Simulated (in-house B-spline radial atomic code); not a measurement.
# Fl³⁺: starting-point dependence of G0W0 and RPA

Aim: see how far the highest quasi-particle level and the RPA correlation energy of Fl³⁺ depend on the orbitals that they are built on.

Method: RPA, second order, AC-SOSEX and G0W0 (contour deformation) on a non-relativistic mean field, all electrons; no spin-orbit coupling, Breit or QED terms. Code: an in-house B-spline radial atomic code, version 1.

## 1. The atom as given

```
element       : flerovium (Z = 114)
charge        : +3
electrons     : 111
configuration : [Rn] 5f14 6d10 7s1 (taken from the isoelectronic series)
Hamiltonian   : non-relativistic, point nucleus
starts        : Hartree-Fock, LDA (VWN5), PBE, PBE0, r2SCAN, HSE06, B3LYP, SCAN, TPSS, BHandHLYP, CAM-B3LYP, LC-ωPBE, ωB97X, PBEsol, BLYP, r2SCAN0, exchange-only LDA
```

The outer shells:

Fl3+
```
[Rn] core
5f [↑↓][↑↓][↑↓][↑↓][↑↓][↑↓][↑↓]
6d [↑↓][↑↓][↑↓][↑↓][↑↓]
7s [↑ ]
```

## 2. The run with the Hartree-Fock start

The run's settings:

```ini
Z = 114
electrons = 111.0
configuration = [Rn] 5f14 6d10 7s1
hamiltonian = nr
method = hf
lmax = 9
spin_polarised = True
box_radius = 14.14
intervals = 56
```

Launch:

```bash
> python run_gw.py task.json out
```

task.json lists these runs, among others, and the program works through them in turn.

Results of the run (chosen fields of its result record, rounded):

```text
status: converged
energies [hartree]:
  mean_field: -42690.10867
  exx_total: -42690.10867
  exchange: -611.5901432
  rpa: -9.510265
  rpa_summed: -9.1465982
  direct_second_order: -10.552423
  second_order_exchange: 2.4939933
  sosex: 2.3854955
rpa_by_multipole [hartree]: [-1.43896, -3.10982, -1.61096, -1.17752, -0.724657, -0.499584, -0.305606, -0.166834, -0.0730976, -0.0278299, -0.00930965, -0.00210506, -0.000312432]
polarisability [bohr^3: independent particles, RPA]: [16.9522, 10.2651]
gap [hartree]: 0.4728766
levels [hartree]:
  - {"name": "7s up", "occ": 1, "e": -1.199747, "sx": -0.509427, "vxc": -0.509427, "sc": -0.06155266, "z": 0.9743854, "qp": -1.262312, "tail": -0.001011723}
  - {"name": "6d down", "occ": 1, "e": -2.018743, "sx": -1.379128, "vxc": -1.379128, "sc": -0.012213, "z": 0.9605623, "qp": -2.035091, "tail": -0.004135365}
  - {"name": "6d up", "occ": 1, "e": -2.027425, "sx": -1.378672, "vxc": -1.378672, "sc": -0.01168319, "z": 0.9448855, "qp": -2.043145, "tail": -0.004036726}
  - {"name": "7s down", "occ": 0, "e": -0.8625659, "sx": -0.1460803, "vxc": -0.1460803, "sc": -0.0711219, "z": 0.9698069, "qp": -0.9345901, "tail": -0.0009022925}
```

Run time: 11 s. Hardware: 1 thread, shared host.

In the record, exx_total is the Hartree-Fock functional on the start's orbitals, rpa_summed the RPA energy up to lmax and rpa the same with the tail beyond it, gap the smallest same-spin excitation energy of the start. For a level, e is the start's value, sx and sc the exchange and correlation self-energies, vxc the start's own term, z the quasi-particle weight, and qp = e + sx − vxc + sc + tail. Deeper levels of weight under 0.85 meet poles of the self-energy and are not shown.

G0W0 moves 7s↑ down by 1.70 eV, to -34.35 eV.

The largest part of the RPA energy comes from multipole 1 (34 % of the sum).

## 3. The run with the LDA (VWN5) start

The settings differ from step 2 so:

```diff
@@ -4,3 +4,3 @@
 hamiltonian = nr
-method = hf
+method = lda,vwn
 lmax = 9
```

Result record:

```text
status: converged
energies [hartree]:
  mean_field: -42682.38338
  exx_total: -42690.01951
  exchange: -611.3125639
  rpa: -10.088069
  rpa_summed: -9.7166418
  direct_second_order: -11.4225
  second_order_exchange: 2.6737674
  sosex: 2.5300239
rpa_by_multipole [hartree]: [-1.53997, -3.32987, -1.7099, -1.24755, -0.761301, -0.522952, -0.317097, -0.172482, -0.0750916, -0.0284885, -0.00949329, -0.00213972, -0.000316498]
polarisability [bohr^3: independent particles, RPA]: [28.0687, 13.4286]
gap [hartree]: 0.2468097
levels [hartree]:
  - {"name": "7s up", "occ": 1, "e": -1.134688, "sx": -0.5461796, "vxc": -0.4785613, "sc": -0.07659785, "z": 0.9538017, "qp": -1.280058, "tail": -0.001153481}
  - {"name": "6d down", "occ": 1, "e": -1.752028, "sx": -1.369039, "vxc": -1.109287, "sc": 0.002966797, "z": 0.9234542, "qp": -2.012913, "tail": -0.004100977}
  - {"name": "6d up", "occ": 1, "e": -1.760432, "sx": -1.373787, "vxc": -1.111381, "sc": 0.003169476, "z": 0.8594855, "qp": -2.023464, "tail": -0.003796035}
  - {"name": "7s down", "occ": 0, "e": -1.103542, "sx": -0.1940763, "vxc": -0.4496297, "sc": -0.10644, "z": 0.9243604, "qp": -0.9555665, "tail": -0.001137765}
```

Wall time 11 s (1 thread, shared host).

The 7s↑ level moves from -30.88 to -34.83 eV (weight 0.95).

## 4. The run with the PBE start

The settings differ from step 3 so:

```diff
@@ -4,3 +4,3 @@
 hamiltonian = nr
-method = lda,vwn
+method = pbe,pbe
 lmax = 9
```

Result record:

```text
status: converged
energies [hartree]:
  mean_field: -42695.2968
  exx_total: -42690.05119
  exchange: -611.4315118
  rpa: -10.079272
  rpa_summed: -9.7077044
  direct_second_order: -11.408087
  second_order_exchange: 2.671841
  sosex: 2.5287355
rpa_by_multipole [hartree]: [-1.53443, -3.32718, -1.70918, -1.24725, -0.761282, -0.523062, -0.317195, -0.172558, -0.0751175, -0.0284995, -0.00949799, -0.00214127, -0.000316709]
polarisability [bohr^3: independent particles, RPA]: [28.5249, 13.7338]
gap [hartree]: 0.2434502
levels [hartree]:
  - {"name": "7s up", "occ": 1, "e": -1.119009, "sx": -0.5410659, "vxc": -0.4585879, "sc": -0.07513394, "z": 0.953733, "qp": -1.277757, "tail": -0.001135997}
  - {"name": "6d down", "occ": 1, "e": -1.742997, "sx": -1.370236, "vxc": -1.102052, "sc": 0.004619743, "z": 0.9196159, "qp": -2.010655, "tail": -0.004093324}
  - {"name": "6d up", "occ": 1, "e": -1.752505, "sx": -1.373872, "vxc": -1.104471, "sc": 0.00538166, "z": 0.9055414, "qp": -2.020531, "tail": -0.00400636}
  - {"name": "7s down", "occ": 0, "e": -1.086565, "sx": -0.190873, "vxc": -0.4287937, "sc": -0.1048645, "z": 0.9265461, "qp": -0.9546329, "tail": -0.001124049}
```

Wall time 11 s (1 thread, shared host).

The 7s↑ level moves from -30.45 to -34.77 eV (weight 0.95).

## 5. The run with the PBE0 start

The settings differ from step 4 so:

```diff
@@ -4,3 +4,3 @@
 hamiltonian = nr
-method = pbe,pbe
+method = pbe0
 lmax = 9
```

Result record:

```text
status: converged
energies [hartree]:
  mean_field: -42695.85798
  exx_total: -42690.07688
  exchange: -611.4887416
  rpa: -9.9251234
  rpa_summed: -9.5555168
  direct_second_order: -11.167257
  second_order_exchange: 2.6209046
  sosex: 2.4890243
rpa_by_multipole [hartree]: [-1.50853, -3.26726, -1.68264, -1.22845, -0.751599, -0.516886, -0.314207, -0.171094, -0.0746083, -0.0283332, -0.00945116, -0.00213248, -0.000315639]
polarisability [bohr^3: independent particles, RPA]: [23.8026, 12.4027]
gap [hartree]: 0.3048975
levels [hartree]:
  - {"name": "7s up", "occ": 1, "e": -1.145839, "sx": -0.5355967, "vxc": -0.4814306, "sc": -0.07199232, "z": 0.9609323, "qp": -1.273111, "tail": -0.001113743}
  - {"name": "6d down", "occ": 1, "e": -1.823864, "sx": -1.373939, "vxc": -1.188423, "sc": -0.002813073, "z": 0.9379532, "qp": -2.016339, "tail": -0.004146096}
  - {"name": "7s down", "occ": 0, "e": -1.034778, "sx": -0.1814579, "vxc": -0.3644091, "sc": -0.09528889, "z": 0.9436759, "qp": -0.9482016, "tail": -0.001086006}
```

Wall time 11 s (1 thread, shared host).

Highest level 7s↑: -31.18 eV in the start, -34.64 eV after G0W0, weight 0.96.

## 6. The run with the r2SCAN start

The settings differ from step 5 so:

```diff
@@ -4,3 +4,3 @@
 hamiltonian = nr
-method = pbe0
+method = r2scan
 lmax = 9
```

Result record:

```text
status: converged
energies [hartree]:
  mean_field: -42695.82479
  exx_total: -42690.07727
  exchange: -611.4850353
  rpa: -9.9759729
  rpa_summed: -9.6084419
  direct_second_order: -11.262721
  second_order_exchange: 2.637936
  sosex: 2.5003699
rpa_by_multipole [hartree]: [-1.51732, -3.29694, -1.69178, -1.23367, -0.752938, -0.51716, -0.313688, -0.170646, -0.0742858, -0.0281793, -0.00939474, -0.00211815, -0.00031357]
polarisability [bohr^3: independent particles, RPA]: [26.714, 13.0917]
gap [hartree]: 0.2601015
levels [hartree]:
  - {"name": "7s up", "occ": 1, "e": -1.121195, "sx": -0.541988, "vxc": -0.4618183, "sc": -0.07391966, "z": 0.9582279, "qp": -1.276382, "tail": -0.00109843}
  - {"name": "6d down", "occ": 1, "e": -1.764103, "sx": -1.376723, "vxc": -1.127012, "sc": 0.00161005, "z": 0.9332828, "qp": -2.016261, "tail": -0.004057324}
  - {"name": "6d up", "occ": 1, "e": -1.774398, "sx": -1.374647, "vxc": -1.126405, "sc": 0.001538513, "z": 0.9254608, "qp": -2.025086, "tail": -0.003984882}
  - {"name": "7s down", "occ": 0, "e": -1.051396, "sx": -0.1938218, "vxc": -0.3983874, "sc": -0.09996088, "z": 0.9377383, "qp": -0.9479012, "tail": -0.001110058}
```

It took 11 s on 1 thread, shared host.

G0W0 moves 7s↑ down by 4.22 eV, to -34.73 eV.

## 7. The run with the HSE06 start

The settings differ from step 6 so:

```diff
@@ -4,3 +4,3 @@
 hamiltonian = nr
-method = r2scan
+method = hse06
 lmax = 9
```

Result record:

```text
status: converged
energies [hartree]:
  mean_field: -42695.0521
  exx_total: -42690.07947
  exchange: -611.4816821
  rpa: -9.9359601
  rpa_summed: -9.5662582
  direct_second_order: -11.187218
  second_order_exchange: 2.6264634
  sosex: 2.4928196
rpa_by_multipole [hartree]: [-1.50911, -3.27294, -1.6845, -1.22981, -0.75219, -0.517281, -0.314371, -0.171176, -0.0746339, -0.0283414, -0.00945362, -0.00213299, -0.00031574]
polarisability [bohr^3: independent particles, RPA]: [25.6145, 13.0043]
gap [hartree]: 0.2763273
levels [hartree]:
  - {"name": "7s up", "occ": 1, "e": -1.133184, "sx": -0.5351009, "vxc": -0.467635, "sc": -0.07275019, "z": 0.9585165, "qp": -1.274512, "tail": -0.001111889}
  - {"name": "6d down", "occ": 1, "e": -1.807638, "sx": -1.372711, "vxc": -1.169175, "sc": -0.001149494, "z": 0.9340781, "qp": -2.016453, "tail": -0.004129649}
  - {"name": "6d up", "occ": 1, "e": -1.816686, "sx": -1.375669, "vxc": -1.170875, "sc": -0.001664864, "z": 0.8730439, "qp": -2.026979, "tail": -0.00383543}
  - {"name": "7s down", "occ": 0, "e": -1.04998, "sx": -0.181899, "vxc": -0.3798009, "sc": -0.0974985, "z": 0.9384203, "qp": -0.9506623, "tail": -0.001085302}
```

Wall time 12 s (1 thread, shared host).

G0W0 moves 7s↑ down by 3.85 eV, to -34.68 eV.

## 8. The run with the B3LYP start

The settings differ from step 7 so:

```diff
@@ -4,3 +4,3 @@
 hamiltonian = nr
-method = hse06
+method = b3lyp
 lmax = 9
```

Result record:

```text
status: converged
energies [hartree]:
  mean_field: -42696.37333
  exx_total: -42690.06686
  exchange: -611.4542566
  rpa: -9.9573803
  rpa_summed: -9.587507
  direct_second_order: -11.2176
  second_order_exchange: 2.6312225
  sosex: 2.4970197
rpa_by_multipole [hartree]: [-1.51547, -3.27977, -1.68795, -1.23206, -0.753369, -0.517932, -0.314683, -0.171316, -0.0746859, -0.0283555, -0.00945726, -0.00213314, -0.000315789]
polarisability [bohr^3: independent particles, RPA]: [24.7448, 12.6627]
gap [hartree]: 0.2923784
levels [hartree]:
  - {"name": "7s up", "occ": 1, "e": -1.147843, "sx": -0.5359293, "vxc": -0.4813523, "sc": -0.07293343, "z": 0.9594976, "qp": -1.276472, "tail": -0.001118019}
  - {"name": "6d down", "occ": 1, "e": -1.806327, "sx": -1.369339, "vxc": -1.161503, "sc": -0.001239495, "z": 0.9348192, "qp": -2.019525, "tail": -0.004122407}
  - {"name": "7s down", "occ": 0, "e": -1.063052, "sx": -0.1802226, "vxc": -0.3877193, "sc": -0.09701513, "z": 0.9387678, "qp": -0.9536465, "tail": -0.001076535}
```

It took 11 s on 1 thread, shared host.

The 7s↑ level moves from -31.23 to -34.73 eV (weight 0.96).

## 9. The run with the SCAN start

The settings differ from step 8 so:

```diff
@@ -4,3 +4,3 @@
 hamiltonian = nr
-method = b3lyp
+method = scan,scan
 lmax = 9
```

Result record:

```text
status: converged
energies [hartree]:
  mean_field: -42697.13795
  exx_total: -42690.06685
  exchange: -611.4789118
  rpa: -9.9827135
  rpa_summed: -9.6151131
  direct_second_order: -11.272738
  second_order_exchange: 2.6399531
  sosex: 2.5019195
rpa_by_multipole [hartree]: [-1.51888, -3.2994, -1.69286, -1.23443, -0.753386, -0.517367, -0.313796, -0.170679, -0.0743024, -0.0281851, -0.00939564, -0.00211804, -0.000313489]
polarisability [bohr^3: independent particles, RPA]: [26.5598, 12.9677]
gap [hartree]: 0.2604287
levels [hartree]:
  - {"name": "7s up", "occ": 1, "e": -1.132662, "sx": -0.5446913, "vxc": -0.4765177, "sc": -0.07492204, "z": 0.9571313, "qp": -1.276867, "tail": -0.001108949}
  - {"name": "6d down", "occ": 1, "e": -1.764115, "sx": -1.37852, "vxc": -1.130802, "sc": 0.002024532, "z": 0.93207, "qp": -2.013863, "tail": -0.004054656}
  - {"name": "6d up", "occ": 1, "e": -1.771643, "sx": -1.373538, "vxc": -1.12537, "sc": 0.001929419, "z": 0.9148823, "qp": -2.021822, "tail": -0.003939892}
  - {"name": "7s down", "occ": 0, "e": -1.052225, "sx": -0.1912623, "vxc": -0.3970737, "sc": -0.1001285, "z": 0.9369532, "qp": -0.9476469, "tail": -0.001104985}
```

It took 11 s on 1 thread, shared host.

Highest level 7s↑: -30.82 eV in the start, -34.75 eV after G0W0, weight 0.96.

## 10. The run with the TPSS start

The settings differ from step 9 so:

```diff
@@ -4,3 +4,3 @@
 hamiltonian = nr
-method = scan,scan
+method = tpss,tpss
 lmax = 9
```

Result record:

```text
status: converged
energies [hartree]:
  mean_field: -42694.2399
  exx_total: -42690.06768
  exchange: -611.4321982
  rpa: -10.0564
  rpa_summed: -9.6855728
  direct_second_order: -11.37429
  second_order_exchange: 2.6643573
  sosex: 2.5227219
rpa_by_multipole [hartree]: [-1.52946, -3.32033, -1.70562, -1.24448, -0.759691, -0.521912, -0.316544, -0.1722, -0.0749607, -0.0284391, -0.00947908, -0.00213719, -0.000316195]
polarisability [bohr^3: independent particles, RPA]: [28.2095, 13.6736]
gap [hartree]: 0.2453161
levels [hartree]:
  - {"name": "7s up", "occ": 1, "e": -1.10852, "sx": -0.5415398, "vxc": -0.4489292, "sc": -0.07431444, "z": 0.9543537, "qp": -1.276574, "tail": -0.001128924}
  - {"name": "6d down", "occ": 1, "e": -1.746813, "sx": -1.372624, "vxc": -1.106914, "sc": 0.004713954, "z": 0.9205382, "qp": -2.011881, "tail": -0.004072398}
  - {"name": "6d up", "occ": 1, "e": -1.756589, "sx": -1.375063, "vxc": -1.108835, "sc": 0.005482536, "z": 0.9099617, "qp": -2.021333, "tail": -0.003998001}
  - {"name": "7s down", "occ": 0, "e": -1.073293, "sx": -0.1881037, "vxc": -0.4115708, "sc": -0.1026361, "z": 0.9295519, "qp": -0.953568, "tail": -0.001105932}
```

Run time: 11 s. Hardware: 1 thread, shared host.

G0W0 moves 7s↑ down by 4.57 eV, to -34.74 eV.

## 11. The run with the BHandHLYP start

The settings differ from step 10 so:

```diff
@@ -4,3 +4,3 @@
 hamiltonian = nr
-method = tpss,tpss
+method = bhandhlyp
 lmax = 9
```

Result record:

```text
status: converged
energies [hartree]:
  mean_field: -42696.35984
  exx_total: -42690.09257
  exchange: -611.5169131
  rpa: -9.7809077
  rpa_summed: -9.4133735
  direct_second_order: -10.949028
  second_order_exchange: 2.5753322
  sosex: 2.452397
rpa_by_multipole [hartree]: [-1.48535, -3.21202, -1.6576, -1.21057, -0.742179, -0.510789, -0.31119, -0.169599, -0.0740831, -0.0281573, -0.00940158, -0.0021226, -0.000314525]
polarisability [bohr^3: independent particles, RPA]: [20.8176, 11.4889]
gap [hartree]: 0.3634774
levels [hartree]:
  - {"name": "7s up", "occ": 1, "e": -1.173781, "sx": -0.5275067, "vxc": -0.5001468, "sc": -0.06880483, "z": 0.9663098, "qp": -1.27103, "tail": -0.001084126}
  - {"name": "6d down", "occ": 1, "e": -1.896269, "sx": -1.372517, "vxc": -1.254788, "sc": -0.007248403, "z": 0.9482779, "qp": -2.02539, "tail": -0.004143445}
  - {"name": "6d up", "occ": 1, "e": -1.903667, "sx": -1.377779, "vxc": -1.256769, "sc": -0.00371607, "z": 0.9099734, "qp": -2.032351, "tail": -0.003957778}
  - {"name": "7s down", "occ": 0, "e": -1.002187, "sx": -0.1667242, "vxc": -0.3094656, "sc": -0.08639099, "z": 0.9536162, "qp": -0.9468482, "tail": -0.001011669}
```

Wall time 11 s (1 thread, shared host).

Highest level 7s↑: -31.94 eV in the start, -34.59 eV after G0W0, weight 0.97.

## 12. The run with the CAM-B3LYP start

The settings differ from step 11 so:

```diff
@@ -4,3 +4,3 @@
 hamiltonian = nr
-method = bhandhlyp
+method = camb3lyp
 lmax = 9
```

Result record:

```text
status: converged
energies [hartree]:
  mean_field: -42697.18085
  exx_total: -42690.06723
  exchange: -611.4601573
  rpa: -9.9024286
  rpa_summed: -9.533014
  direct_second_order: -11.121105
  second_order_exchange: 2.6083577
  sosex: 2.4806009
rpa_by_multipole [hartree]: [-1.50915, -3.25378, -1.67876, -1.22542, -0.750403, -0.515946, -0.313851, -0.170925, -0.0745626, -0.0283153, -0.00944639, -0.00213099, -0.000315556]
polarisability [bohr^3: independent particles, RPA]: [19.9757, 11.0237]
gap [hartree]: 0.3900594
levels [hartree]:
  - {"name": "7s up", "occ": 1, "e": -1.197989, "sx": -0.5355938, "vxc": -0.5310668, "sc": -0.07000878, "z": 0.9666014, "qp": -1.273641, "tail": -0.001116769}
  - {"name": "6d down", "occ": 1, "e": -1.874197, "sx": -1.370157, "vxc": -1.229714, "sc": -0.006478519, "z": 0.9466078, "qp": -2.025275, "tail": -0.004156499}
  - {"name": "6d up", "occ": 1, "e": -1.881567, "sx": -1.376275, "vxc": -1.232038, "sc": -0.002831636, "z": 0.902488, "qp": -2.032581, "tail": -0.0039457}
  - {"name": "7s down", "occ": 0, "e": -1.005587, "sx": -0.1745655, "vxc": -0.321655, "sc": -0.08828342, "z": 0.9545072, "qp": -0.9478356, "tail": -0.001054987}
```

Wall time 11 s (1 thread, shared host).

G0W0 moves 7s↑ down by 2.06 eV, to -34.66 eV.

## 13. The run with the LC-ωPBE start

The settings differ from step 12 so:

```diff
@@ -4,3 +4,3 @@
 hamiltonian = nr
-method = camb3lyp
+method = lc_wpbe
 lmax = 9
```

Result record:

```text
status: converged
energies [hartree]:
  mean_field: -42694.35935
  exx_total: -42690.05957
  exchange: -611.441708
  rpa: -9.9194409
  rpa_summed: -9.5491851
  direct_second_order: -11.130638
  second_order_exchange: 2.6084796
  sosex: 2.4827619
rpa_by_multipole [hartree]: [-1.51387, -3.25387, -1.68233, -1.22796, -0.752557, -0.517323, -0.31478, -0.171426, -0.0747564, -0.0283856, -0.00946691, -0.00213576, -0.000316031]
polarisability [bohr^3: independent particles, RPA]: [17.1273, 9.8792]
gap [hartree]: 0.4741603
levels [hartree]:
  - {"name": "7s up", "occ": 1, "e": -1.231911, "sx": -0.541659, "vxc": -0.5735886, "sc": -0.06812094, "z": 0.9709288, "qp": -1.269235, "tail": -0.001132663}
  - {"name": "6d down", "occ": 1, "e": -1.922653, "sx": -1.376846, "vxc": -1.290048, "sc": -0.009712586, "z": 0.9528318, "qp": -2.023372, "tail": -0.004207546}
  - {"name": "7s down", "occ": 0, "e": -0.9302545, "sx": -0.1759003, "vxc": -0.250879, "sc": -0.08286779, "z": 0.9639162, "qp": -0.9392058, "tail": -0.001062208}
```

Wall time 12 s (1 thread, shared host).

G0W0 moves 7s↑ down by 1.02 eV, to -34.54 eV.

## 14. The run with the ωB97X start

The settings differ from step 13 so:

```diff
@@ -4,3 +4,3 @@
 hamiltonian = nr
-method = lc_wpbe
+method = wb97x
 lmax = 9
```

Result record:

```text
status: converged
energies [hartree]:
  mean_field: -42696.97077
  exx_total: -42690.06712
  exchange: -611.492041
  rpa: -9.8802783
  rpa_summed: -9.5108172
  direct_second_order: -11.079352
  second_order_exchange: 2.5985348
  sosex: 2.4737795
rpa_by_multipole [hartree]: [-1.50602, -3.24193, -1.67529, -1.22306, -0.749629, -0.515467, -0.313749, -0.170899, -0.0745631, -0.0283197, -0.00944762, -0.00213166, -0.000315556]
polarisability [bohr^3: independent particles, RPA]: [17.4187, 9.97074]
gap [hartree]: 0.4631797
levels [hartree]:
  - {"name": "7s up", "occ": 1, "e": -1.213595, "sx": -0.5394959, "vxc": -0.5541203, "sc": -0.06834769, "z": 0.9705027, "qp": -1.268445, "tail": -0.001127183}
  - {"name": "6d down", "occ": 1, "e": -1.915625, "sx": -1.372716, "vxc": -1.281252, "sc": -0.009863755, "z": 0.9525405, "qp": -2.02114, "tail": -0.004187175}
  - {"name": "7s down", "occ": 0, "e": -0.9399106, "sx": -0.1859289, "vxc": -0.2781024, "sc": -0.08739885, "z": 0.9616985, "qp": -0.9362554, "tail": -0.001119394}
```

Run time: 12 s. Hardware: 1 thread, shared host.

The 7s↑ level moves from -33.02 to -34.52 eV (weight 0.97).

## 15. The run with the PBEsol start

The settings differ from step 14 so:

```diff
@@ -4,3 +4,3 @@
 hamiltonian = nr
-method = wb97x
+method = pbesol
 lmax = 9
```

Result record:

```text
status: converged
energies [hartree]:
  mean_field: -42688.60481
  exx_total: -42690.04044
  exchange: -611.3746286
  rpa: -10.082934
  rpa_summed: -9.7114082
  direct_second_order: -11.414064
  second_order_exchange: 2.6726671
  sosex: 2.5293155
rpa_by_multipole [hartree]: [-1.53658, -3.32829, -1.70948, -1.24742, -0.761324, -0.523051, -0.317174, -0.172537, -0.07511, -0.0284968, -0.00949627, -0.00214076, -0.00031661]
polarisability [bohr^3: independent particles, RPA]: [28.1253, 13.5137]
gap [hartree]: 0.2460259
levels [hartree]:
  - {"name": "7s up", "occ": 1, "e": -1.122001, "sx": -0.5450725, "vxc": -0.4657445, "sc": -0.07574084, "z": 0.9539037, "qp": -1.278218, "tail": -0.001148477}
  - {"name": "6d down", "occ": 1, "e": -1.743996, "sx": -1.371202, "vxc": -1.10463, "sc": 0.003971772, "z": 0.9212208, "qp": -2.010698, "tail": -0.00410171}
  - {"name": "6d up", "occ": 1, "e": -1.75361, "sx": -1.373547, "vxc": -1.106178, "sc": 0.00445109, "z": 0.9038225, "qp": -2.020524, "tail": -0.00399623}
  - {"name": "7s down", "occ": 0, "e": -1.084103, "sx": -0.193284, "vxc": -0.4305251, "sc": -0.1050852, "z": 0.9275851, "qp": -0.9530845, "tail": -0.001137411}
```

Run time: 10 s. Hardware: 1 thread, shared host.

The 7s↑ level moves from -30.53 to -34.78 eV (weight 0.95).

(Part 1 of 2 ends here.)
